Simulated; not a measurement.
# Sb: a trial structure relaxed, part 2 of 2

Aim: relax a trial structure of Sb and see where it ends.

DFT PBE, scalar-relativistic, plane waves, PAW. The steps go on from the part before.

## Step 5: Final relaxation

The end of the coarse run is made exact in the group found at a tolerance of 0.06 Å and reduced to its primitive cell.

Input file input.yaml:

```yaml
crystal:
  lattice:
    - [3.0973033284, 0.0, 0.0]
    - [0.0, 3.0973033284, 0.0]
    - [0.0, 0.0, 3.1848135787]
  atoms:
    - { symbol: Sb, position: [0.0, 0.0, 0.0] }
basis:
  ecutwfc: 420
kpoints:
  mp_grid: { grid: [18, 18, 18] }
hamiltonian:
  xc: pbe
scf:
  occupations: { method: gaussian, width: 0.1 }
output:
  forces: true
  stress: true
  eigenvalues: true
  write_density: true
  write_potential: true
  elf: true
  volumetric_format: npy
relax:
  adjacent_minimum: "off"
  f_tol: 0.01
  max_steps: 80
  cell: { stress_tol: 0.05 }
```

Launch:

```
$ dft run input.yaml --threads 1 --pin off --max-ram 2560MiB --backend cpu --events-out ev --progress --plain --runs-dir out
```

Standard output:

```text
Warning: RAYON_NUM_THREADS=1 ignored (pool sized by the plan → 1); use --threads N
Engine: dft, aarch64-unknown-linux-gnu
Pseudopotentials: kind: paw
Pseudopotential: Sb, paw, valence charge 15, recommended cutoff 420 eV (normal), Sb.paw
Functional definition: PBE
  parameter kappa = 0.804
  parameter beta = 0.06672455060314922
  exchange = pbe_x(kappa = kappa, mu = beta*pi^2/3)
  correlation = pbe_c(beta = beta)
Crystal: 1 atoms, lattice volume = 30.553 Å³
Basis set: ecut = 420 eV, 603 PW (Γ), exchange–correlation on 48×48×48 points (8 copies of the dense FFT grid, shifted against one another)
Bands: 12, of which v1, the nominal top of the filled ones, is band 8 counted from 1 (7 counted from 0)
Symmetry: 16 space group operations
Space group: P4/mmm (ITA 123), of the structure as read, at distance tolerance 3.1e-5 Å
k-points: 550 of 5832
Non-local potential: Sb, projectors of the file, l = 0: 2, l = 1: 2, l = 2: 2, l = 3: 2
PAW form: soft (Blöchl's): semilocal exchange-correlation on the pseudo side does not see the compensation charge
PAW one-centre angular grid: Sb, 590 points (default); XC on 64 Gauss nodes
Initial density: superposition of atomic densities (neutral atoms: chi_scale 0, normalization atom), corrected by the library's trained network
Initial wavefunctions: pseudopotential atomic-orbital guess
Functional: x = pbe(κ = 0.804, μ = 0.2195149727645171), c = pbe(β = 0.06672455060314922)
SCF iter   1: F=—  HF=-6484.436071 eV  |F-HF|=—  |Δ(HF+E_count)|=         —  Δρ=5.27e-4  dr2=3.79e-5  ethr=1.77e-3  ⟨swp⟩=5.1  Hψ=38733  notcnv=0
preconditioner: auto → none  [metal: Δε(μ)=0.019 eV  Ē_g=12.046 eV  σ=0.100 eV  W_gap=0.11  n_scr=6 (ndim 8)  ℏωp=15.0 eV  f_vac=0.002  D(μ)=0.50/eV (n_scr^D=0)  sad-step TF]
SCF iter   2: F=—  HF=-6484.435302 eV  |F-HF|=—  |Δ(HF+E_count)|=   7.69e-4  Δρ=2.73e-4  dr2=1.68e-5  ethr=2.53e-7  ⟨swp⟩=3.0  Hψ=15965  notcnv=0
SCF iter   3: F=—  HF=-6484.435332 eV  |F-HF|=—  |Δ(HF+E_count)|=   3.01e-5  Δρ=1.37e-4  dr2=3.43e-6  ethr=1.12e-7  ⟨swp⟩=2.0  Hψ=10494  notcnv=0
SCF iter   4: F=—  HF=-6484.435334 eV  |F-HF|=—  |Δ(HF+E_count)|=   1.68e-6  Δρ=5.62e-5  dr2=6.86e-7  ethr=2.29e-8  ⟨swp⟩=2.8  Hψ=10074  notcnv=0
iter 5 did not close the SCF: its close was put off for the readings that it lacked (scf_convergence_deferred on its scf_iter line)
SCF iter   5: F=-6484.435333 eV  HF=-6484.435334 eV  |F-HF|=4.54e-8  |Δ(HF+E_count)|=   3.28e-7  Δρ=1.39e-5  dr2=3.40e-8  ethr=4.57e-9  ⟨swp⟩=2.0  Hψ=10474  notcnv=0
SCF iter   6: F=-6484.435334 eV  HF=-6484.435334 eV  |F-HF|=3.62e-10  |Δ(HF+E_count)|=   2.32e-8  Δρ=1.49e-6  dr2=5.01e-10  ethr=2.27e-10  ⟨swp⟩=7.8  Hψ=39949  notcnv=0
SCF 1 converged in 6 iterations: F = -6484.435334 eV  dr2 = 5.01e-10
relax step   1: F+E_penalty+E_count = -6484.43533352 eV  Δ(F+E_penalty+E_count) = +0.000e0 eV  max|allowed force component| = 0.000e0 eV/Å  Δτ_max = 0.0000 Å  P = -0.824 GPa  Ω = 30.553 Å³  (6 SCF iters, dr2 threshold 1.00e-7 eV, accepted)
Crystal: 1 atoms, lattice volume = 29.859 Å³
Basis set: ecut = 420 eV, 587 PW (Γ), exchange–correlation on 48×48×48 points (8 copies of the dense FFT grid, shifted against one another)
Initial density: handed on by an earlier stage of this run
Initial wavefunctions: those handed on with the density
iter 1 solved again at ethr=8.44e-7 eV; its pass at ethr=3.10e-3 eV (dr2=1.27e-4 eV) is discarded
SCF iter   1: F=—  HF=-6484.441781 eV  |F-HF|=—  |Δ(HF+E_count)|=         —  Δρ=6.32e-4  dr2=1.27e-4  ethr=8.44e-7  ⟨swp⟩=1.7  Hψ=60798  notcnv=0
preconditioner: auto → none  [metal: Δε(μ)=0.013 eV  Ē_g=12.182 eV  σ=0.100 eV  W_gap=0.07  n_scr=6 (ndim 8)  ℏωp=15.2 eV  f_vac=0.001  D(μ)=0.48/eV (n_scr^D=0)]
SCF iter   2: F=—  HF=-6484.441800 eV  |F-HF|=—  |Δ(HF+E_count)|=   1.93e-5  Δρ=3.12e-4  dr2=2.87e-5  ethr=8.44e-7  ⟨swp⟩=1.0  Hψ=6601  notcnv=0
SCF iter   3: F=—  HF=-6484.441813 eV  |F-HF|=—  |Δ(HF+E_count)|=   1.32e-5  Δρ=4.09e-5  dr2=2.81e-7  ethr=1.91e-7  ⟨swp⟩=1.8  Hψ=7355  notcnv=0
SCF iter   4: F=-6484.441813 eV  HF=-6484.441813 eV  |F-HF|=2.51e-9  |Δ(HF+E_count)|=   3.11e-8  Δρ=7.59e-6  dr2=1.16e-8  ethr=6.67e-10  ⟨swp⟩=10.0  Hψ=45613  notcnv=0
SCF 2 converged in 4 iterations: F = -6484.441813 eV  dr2 = 1.16e-8
relax step   2: F+E_penalty+E_count = -6484.44181323 eV  Δ(F+E_penalty+E_count) = -6.480e-3 eV  max|allowed force component| = 0.000e0 eV/Å  Δτ_max = 0.0000 Å  P = +0.386 GPa  Ω = 29.859 Å³  energy of the carried Pulay correction = +1.436e-4 eV  (4 SCF iters, dr2 threshold 1.00e-7 eV, accepted)
Crystal: 1 atoms, lattice volume = 30.097 Å³
Basis set: ecut = 420 eV, 611 PW (Γ), exchange–correlation on 48×48×48 points (8 copies of the dense FFT grid, shifted against one another)
iter 1 solved again at ethr=1.70e-7 eV; its pass at ethr=3.10e-3 eV (dr2=2.55e-5 eV) is discarded
SCF iter   1: F=—  HF=-6484.442018 eV  |F-HF|=—  |Δ(HF+E_count)|=         —  Δρ=1.64e-4  dr2=9.66e-6  ethr=1.70e-7  ⟨swp⟩=3.1  Hψ=55713  notcnv=0
preconditioner: auto → none  [metal: Δε(μ)=0.011 eV  Ē_g=12.136 eV  σ=0.100 eV  W_gap=0.06  n_scr=6 (ndim 8)  ℏωp=15.1 eV  f_vac=0.002  D(μ)=0.48/eV (n_scr^D=0)]
SCF iter   2: F=—  HF=-6484.442021 eV  |F-HF|=—  |Δ(HF+E_count)|=   3.20e-6  Δρ=8.09e-5  dr2=2.21e-6  ethr=6.44e-8  ⟨swp⟩=1.0  Hψ=6600  notcnv=0
SCF iter   3: F=-6484.442021 eV  HF=-6484.442021 eV  |F-HF|=6.47e-9  |Δ(HF+E_count)|=   6.74e-7  Δρ=1.10e-5  dr2=1.82e-8  ethr=6.67e-10  ⟨swp⟩=8.4  Hψ=43786  notcnv=0
SCF 3 converged in 3 iterations: F = -6484.442021 eV  dr2 = 1.82e-8
relax step   3: F+E_penalty+E_count = -6484.44202138 eV  Δ(F+E_penalty+E_count) = -2.081e-4 eV  max|allowed force component| = 0.000e0 eV/Å  Δτ_max = 0.0000 Å  P = -0.058 GPa  Ω = 30.097 Å³  energy of the carried Pulay correction = +9.479e-5 eV  (3 SCF iters, dr2 threshold 1.00e-7 eV, accepted)
Crystal: 1 atoms, lattice volume = 30.067 Å³
Basis set: ecut = 420 eV, 595 PW (Γ), exchange–correlation on 48×48×48 points (8 copies of the dense FFT grid, shifted against one another)
iter 1 solved again at ethr=2.29e-9 eV; its pass at ethr=3.10e-3 eV (dr2=3.43e-7 eV) is discarded
SCF iter   1: F=—  HF=-6484.442034 eV  |F-HF|=—  |Δ(HF+E_count)|=         —  Δρ=2.00e-5  dr2=1.30e-7  ethr=2.29e-9  ⟨swp⟩=3.2  Hψ=56557  notcnv=0
preconditioner: auto → none  [metal: Δε(μ)=0.041 eV  Ē_g=12.142 eV  σ=0.100 eV  W_gap=0.22  n_scr=6 (ndim 8)  ℏωp=15.1 eV  f_vac=0.002  D(μ)=0.48/eV (n_scr^D=0)]
SCF iter   2: F=—  HF=-6484.442036 eV  |F-HF|=—  |Δ(HF+E_count)|=   2.02e-6  Δρ=9.57e-6  dr2=2.95e-8  ethr=8.65e-10  ⟨swp⟩=1.0  Hψ=6600  notcnv=0
SCF iter   3: F=-6484.442036 eV  HF=-6484.442036 eV  |F-HF|=4.09e-11  |Δ(HF+E_count)|=   6.02e-9  Δρ=7.02e-7  dr2=1.39e-10  ethr=1.17e-10  ⟨swp⟩=8.3  Hψ=36831  notcnv=0
SCF 4 converged in 3 iterations: F = -6484.442036 eV  dr2 = 1.39e-10
relax step   4: F+E_penalty+E_count = -6484.44203633 eV  Δ(F+E_penalty+E_count) = -1.495e-5 eV  max|allowed force component| = 0.000e0 eV/Å  Δτ_max = 0.0000 Å  P = -0.002 GPa  Ω = 30.067 Å³  energy of the carried Pulay correction = +1.010e-4 eV  (3 SCF iters, dr2 threshold 1.76e-8 eV, accepted)
Initial wavefunctions: pseudopotential atomic-orbital guess (no wavefunctions were taken with the density)
iter 1 solved again at ethr=4.02e-8 eV; its pass at ethr=3.10e-3 eV (dr2=6.02e-6 eV) is discarded
SCF iter   1: F=—  HF=-6484.441931 eV  |F-HF|=—  |Δ(HF+E_count)|=         —  Δρ=2.36e-5  dr2=1.95e-8  ethr=4.02e-8  ⟨swp⟩=3.7  Hψ=57884  notcnv=0
SCF iter   2: F=—  HF=-6484.441932 eV  |F-HF|=—  |Δ(HF+E_count)|=   1.69e-6  Δρ=1.18e-5  dr2=4.64e-9  ethr=1.30e-10  ⟨swp⟩=2.5  Hψ=10121  notcnv=0
SCF iter   3: F=—  HF=-6484.441932 eV  |F-HF|=—  |Δ(HF+E_count)|=   2.22e-8  Δρ=6.99e-7  dr2=7.24e-11  ethr=3.09e-11  ⟨swp⟩=2.4  Hψ=10377  notcnv=0
SCF iter   4: F=-6484.441932 eV  HF=-6484.441932 eV  |F-HF|=3.64e-12  |Δ(HF+E_count)|=  9.09e-12  Δρ=1.49e-7  dr2=2.22e-12  ethr=1.00e-12  ⟨swp⟩=7.3  Hψ=33434  notcnv=0
SCF 5 converged in 4 iterations: F = -6484.441932 eV  dr2 = 2.22e-12
relax step   5: F+E_penalty+E_count = -6484.44193237 eV  Δ(F+E_penalty+E_count) = +1.040e-4 eV  max|allowed force component| = 0.000e0 eV/Å  Δτ_max = 0.0000 Å  P = -0.001 GPa  Ω = 30.067 Å³  stress off target by 7.08e-3 GPa  SCF on the basis re-selected at this cell (its energy is not comparable with the rows above)  (4 SCF iters)
basis re-selected at this cell: Δ(F+E_penalty+E_count) = +1.040e-4 eV, ΔP = +0.001 GPa vs the last step (what re-selecting the basis moved, of the pressure what is left beyond the Pulay correction that the steps carried, after the strain that the cell walked since its last selection, with what the two solves' SCF thresholds leave and, on support functions, any second-order correction that the steps lacked; it is no measure of the basis error at this ecutwfc). This SCF's stress stands 7.08e-3 GPa from its target on what of the cell is left free (relax.cell.stress_tol is 5.00e-2 GPa) and its largest allowed force component is 0.00e0 eV/Å (relax.f_tol is 1.00e-2 eV/Å): within both
SCF converged after 4 iterations
Free energy (F): -6484.441932 eV
Harris-Foulkes:  -6484.441932 eV  (|F-HF|=3.64e-12)
Internal energy: -6484.439521 eV  (E = F + TS)
E sigma→0 (E₀):  -6484.440727 eV
Entropy (-TS):   -0.002411 eV (-2.411 meV/atom)
Fermi energy:    9.885254 eV
--- Per-component energies (eV) ---
  E_band       = -168.571790
  E_kinetic    = 206.478139
  E_local      = -1575.769701  (includes V_loc(G=0)·N_el)
  E_nonlocal   = 362.027278
  E_hartree    = 714.423863
  E_xc         = -138.289068
  E_vxc        = -96.044836  (∫ρ·V_xc dr)
  E_paw        = -4575.172673  (= ΣΔE_a)
  E_vpaw       = -494.110366  (= ΣTr[D̂ρ^β])
  E_aug_tail   = -0.000002  (compensation charges beyond the density's cutoff)
  E_ewald      = -1478.137358
  E_smearing   = -0.002411  (= −TS)
  E_closure    = -0.000000  (closes the sum)
  Σ components = -6484.441932   (vs F -6484.441932, Δ=0.00e0)
--- Forces (eV/Å), atoms counted from 1 ---
  atom   1  Sb    -0.00000000     0.00000000     0.00000000
  max |Σ_I F_I| component: 9.86e-32 eV/Å
--- Stress (GPa, compression-positive) ---
        0.001770       0.000000       0.000000
        0.000000       0.001770      -0.000000
        0.000000      -0.000000      -0.007084
  P = ⅓ Tr σ = -0.0012 GPa (-0.012 kbar)
--- Band table (eV; the first three rows and the last of 550) ---
  k-point 0: bands = ["-19.3313", "-19.3312", "-19.1609", "-19.1609", "-19.1609", "-2.4729", "13.1016", "13.1037", "13.1037", "16.9565", "16.9575", "18.0640"]
  k-point 1: bands = ["-19.3311", "-19.3266", "-19.1622", "-19.1622", "-19.1608", "-2.4285", "12.4913", "13.1475", "13.1475", "16.9950", "17.3657", "18.3816"]
  k-point 2: bands = ["-19.3305", "-19.3134", "-19.1660", "-19.1660", "-19.1605", "-2.2958", "11.2474", "13.2770", "13.2770", "17.1073", "17.7398", "19.5988"]
  k-point 549: bands = ["-19.2519", "-19.2519", "-19.2519", "-19.0879", "-19.0878", "5.2708", "8.2538", "8.2538", "8.2549", "14.7545", "14.7550", "14.7550"]
--- Relaxed structure (4 steps of the walk, 4 accepted, 1 SCFs on fresh bases) ---
  F+E_penalty+E_count = -6484.44193237 eV   max|allowed force component| = 0.000e0 eV/Å   (the final SCF, on the basis selected at the relaxed cell)
  cell:  # Å, volume = 30.0665 Å³
    - [3.109452031546553, -1.6219071400421064e-33, -1.297525712033685e-32]
    - [-1.6219071400421064e-33, 3.109452031546553, 2.862189070662541e-34]
    - [-1.3341856021999508e-32, 2.9430564754410682e-34, 3.1096784082477944]
  atoms:
    - { symbol: Sb, position: [0.0, 0.0, 0.0] }
```

Wall time 1.9 min (1 thread of Arm Neoverse N1, shared host); peak memory 0.49 GiB.

Step by step:

| step | energy from step 1 (eV/cell) | largest force component (eV/Å) | pressure (GPa) | volume (Å³) |
| --- | --- | --- | --- | --- |
| 1 | 0.0000 | 0.0000 | -0.82 | 30.55 |
| 2 | -0.0065 | 0.0000 | 0.39 | 29.86 |
| 3 | -0.0067 | 0.0000 | -0.06 | 30.10 |
| 4 | -0.0067 | 0.0000 | 0.00 | 30.07 |
| 5 | -0.0066 | 0.0000 | 0.00 | 30.07 |

Step 1 is the start. Step 5 repeats the geometry before it on a plane-wave basis chosen anew for that cell, so its energy need not be comparable with the rows above.

|  | before | after | change |
| --- | --- | --- | --- |
| a (Å) | 3.097 | 3.109 | +0.4 % |
| b (Å) | 3.097 | 3.109 | +0.4 % |
| c (Å) | 3.185 | 3.110 | -2.4 % |
| volume (Å³/atom) | 30.55 | 30.07 | -1.6 % |
| shortest distance (Å) | 3.097 | 3.109 | +0.4 % |
| space group (0.01 Å) | P4/mmm | Pm-3m | changed |

Density in a lattice plane of the grid's cell (edges 3.11 and 3.11 Å, at 0.000 of the third edge), which holds Sb.

Values in e/Å³, 12 rows by 12 columns:
```
15.45 10.43  3.88  1.02  0.47  0.28  0.23  0.28  0.47  1.02  3.88 10.43
 5.50  3.88  1.71  0.66  0.36  0.23  0.19  0.23  0.36  0.66  1.71  3.88
 1.24  1.02  0.66  0.39  0.24  0.16  0.14  0.16  0.24  0.39  0.66  1.02
 0.53  0.47  0.36  0.24  0.16  0.11  0.10  0.11  0.16  0.24  0.36  0.47
 0.31  0.28  0.23  0.16  0.11  0.08  0.07  0.08  0.11  0.16  0.23  0.28
 0.25  0.23  0.19  0.14  0.10  0.07  0.06  0.07  0.10  0.14  0.19  0.23
 0.31  0.28  0.23  0.16  0.11  0.08  0.07  0.08  0.11  0.16  0.23  0.28
 0.53  0.47  0.36  0.24  0.16  0.11  0.10  0.11  0.16  0.24  0.36  0.47
 1.24  1.02  0.66  0.39  0.24  0.16  0.14  0.16  0.24  0.39  0.66  1.02
 5.50  3.88  1.71  0.66  0.36  0.23  0.19  0.23  0.36  0.66  1.71  3.88
15.45 10.43  3.88  1.02  0.47  0.28  0.23  0.28  0.47  1.02  3.88 10.43
23.09 15.45  5.51  1.24  0.53  0.31  0.25  0.31  0.53  1.24  5.51 15.45
```
Columns run along the first of these edges and rows up along the second, over one cell in 12 and 12 even steps from the bottom left corner. Atoms in the plane (fractional): Sb at (0.00, 0.00).

ELF in the same plane.

Ten even steps from '0' (0.00) to '9' (0.55):
```
000013567899999876531000
000124667899999876642100
011245677888888877654211
233456678888788887665433
556666778876667887766665
666777887765456778877766
778888876543334567888887
999988765432223456788999
999987654322122345678999
999987653221112235678999
999987654322122345678999
999988765432223456788999
778888876543334567888887
666777887765456778877766
556666778876667887766665
233456678888788887665433
011245677888888877654211
000124667899999876642100
000013567899999876531000
000013567899999876531000
```
Columns run along the first of these edges and rows up along the second, over one cell in 24 and 20 even steps from the bottom left corner. Atoms in the plane (fractional): Sb at (0.00, 0.00).

Both are smooth fields of the valence electrons: close to the nuclei they are not physical.

The highest ELF values outside the cores: 0.55 on the Sb–Sb line, 1.4 Å from Sb.

## Step 6: Results

This closing draws on all 2 parts. Changes of volume or cell count from the first structure of part 1.

```
                              quantity                                                                      value
symmetry at the end (tolerance 0.05 Å)                                                space group Pm-3m (No. 221)
                     conventional cell  a = 3.110 Å, b = 3.110 Å, c = 3.110 Å, α = 90.00°, β = 90.00°, γ = 90.00°
                                volume                                                              30.07 Å³/atom
        energy over the standard state                                                              +0.05 eV/atom
                       gap on the mesh                                                               none (metal)
```

In words: The symmetry goes from space group Pmma (No. 51) to space group Pm-3m (No. 221), and the volume per atom grows by 4.2 % from the first guess. It lies above the element's standard state, so it is metastable at best. No finished test with a distortion of lower symmetry is shown, so the end may be a saddle point. The runs treat Sb without spin-orbit coupling.
